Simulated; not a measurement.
# TlF: the cost of one run

Method: DFT PBEsol, scalar-relativistic, plane waves, PAW.

### 1 The starting structure

It takes space group Pbcm (No. 57, orthorhombic). Conventional cell: a = 6.096 Å, b = 5.489 Å, c = 5.183 Å, α = 90.00°, β = 90.00°, γ = 90.00°. Around Tl (site symmetry m) lie 4 F at 2.43 to 2.71 Å. Around F (site symmetry m) lie 4 Tl at 2.43 to 2.71 Å.

Structure file:

```xyz
8
Lattice="6.0956 0.0000 0.0000 0.0000 5.4886 0.0000 0.0000 0.0000 5.1830" Properties=species:S:1:pos:R:3 pbc="T T T"
Tl    1.5544    0.0527    1.2957
Tl    4.5412    5.4359    3.8872
Tl    1.5544    2.6916    3.8872
Tl    4.5412    2.7970    1.2957
F     5.2379    0.3447    1.2957
F     0.8576    5.1439    3.8872
F     5.2379    2.3996    3.8872
F     0.8576    3.0890    1.2957
```

The structure comes from the Crystallography Open Database.

(A quick probe on a coarse mesh, which set the mesh and smearing, is not shown.)

### 3 Relaxing cell and atoms

File input.yaml:

```yaml
crystal:
  lattice:
    - [6.0955597931, 0.0, 0.0]
    - [0.0, 5.4885998136, 0.0]
    - [0.0, 0.0, 5.182999824]
  atoms:
    - { symbol: Tl, position: [0.255, 0.0096, 0.25] }
    - { symbol: Tl, position: [0.745, 0.9904, 0.75] }
    - { symbol: Tl, position: [0.255, 0.4904, 0.75] }
    - { symbol: Tl, position: [0.745, 0.5096, 0.25] }
    - { symbol: F, position: [0.8593, 0.0628, 0.25] }
    - { symbol: F, position: [0.1407, 0.9372, 0.75] }
    - { symbol: F, position: [0.8593, 0.4372, 0.75] }
    - { symbol: F, position: [0.1407, 0.5628, 0.25] }
basis:
  ecutwfc: 420
kpoints:
  mp_grid: { grid: [4, 4, 6] }
hamiltonian:
  xc: pbesol
scf:
  occupations: { method: gaussian, width: 0.02 }
output:
  forces: true
  stress: true
  eigenvalues: true
relax:
  adjacent_minimum: "off"
  f_tol: 0.005
  max_steps: 80
  cell: { stress_tol: 0.05 }
```

Launch:

```sh
$ dft run input.yaml --threads 4 --pin off --max-ram 10240MiB --backend cpu --events-out ev --progress --plain --runs-dir out
```

**Question.** How long does this run take on 4 threads of Arm Neoverse V1, shared host, and how much memory does it need?

About 64 s, with a peak of 0.63 GiB.
